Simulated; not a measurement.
# CH5AlBF2NSi: the cost of one run

Method: UKS PBE-D4/STO-3G.

## Step 1: The system as given

Bond lengths: C1–Si2 1.820 Å, Si2–F3 1.680 Å, Si2–F4 1.634 Å, Si2–Al5 2.369 Å, Al5–B6 2.086 Å, Al5–N7 1.836 Å, B6–N7 1.563 Å, C1–H8 1.135 Å, C1–H9 1.127 Å, C1–H10 1.070 Å, B6–H11 1.157 Å, N7–H12 1.032 Å. Angles (14 of 21 angles, heavy atoms first): C1–Si2–F3 109.9°, C1–Si2–F4 111.2°, C1–Si2–Al5 107.5°, F3–Si2–F4 109.7°, F3–Si2–Al5 110.8°, F4–Si2–Al5 107.6°, Si2–Al5–B6 158.5°, Si2–Al5–N7 155.0°, B6–Al5–N7 46.5°, Al5–B6–N7 58.3°, Al5–N7–B6 75.2°, Si2–C1–H8 109.8°, Si2–C1–H9 110.1°, Si2–C1–H10 112.9°.

Coordinates:

```xyz
12

C    -1.8938    0.8497   -0.6726
Si   -1.1831    0.2056    0.8739
F    -1.2010    1.4017    2.0537
F    -2.0061   -1.1028    1.4040
Al    1.0350   -0.4834    0.4076
B     3.0229   -0.3418   -0.2080
N     2.4131   -1.6908    0.2948
H    -2.9442    1.2345   -0.4822
H    -1.3445    1.7807   -0.9929
H    -1.9464    0.1116   -1.4455
H     3.9160    0.2401   -0.6573
H     2.2092   -2.2603   -0.5415
```

## Step 2: Relaxing the start

The input, input.yaml:

```yaml
crystal:
  periodic: [false, false, false]
  atoms:
    - { symbol: C, position_ang: [-1.8938, 0.8497, -0.6726] }
    - { symbol: Si, position_ang: [-1.1831, 0.2056, 0.8739] }
    - { symbol: F, position_ang: [-1.201, 1.4017, 2.0537] }
    - { symbol: F, position_ang: [-2.0061, -1.1028, 1.404] }
    - { symbol: Al, position_ang: [1.035, -0.4834, 0.4076] }
    - { symbol: B, position_ang: [3.0229, -0.3418, -0.208] }
    - { symbol: "N", position_ang: [2.4131, -1.6908, 0.2948] }
    - { symbol: H, position_ang: [-2.9442, 1.2345, -0.4822] }
    - { symbol: H, position_ang: [-1.3445, 1.7807, -0.9929] }
    - { symbol: H, position_ang: [-1.9464, 0.1116, -1.4455] }
    - { symbol: H, position_ang: [3.916, 0.2401, -0.6573] }
    - { symbol: H, position_ang: [2.2092, -2.2603, -0.5415] }
magnetization:
  spin_polarized: true
basis:
  gaussian: { orbitals: STO-3G }
hamiltonian:
  xc: pbe
  dispersion: d4
relax:
  f_tol: 0.02
  max_steps: 40
```

Launch:

```sh
dft run input.yaml --threads 1 --pin off --max-ram 2048MiB --backend cpu --events-out ev --progress --plain --runs-dir out
```

Q: Estimate wall time and peak memory on 1 thread of Intel Xeon Platinum 8259CL at 2.50GHz (Skylake/Cascade Lake), shared host.

About 76 s, with a peak of 0.26 GiB.
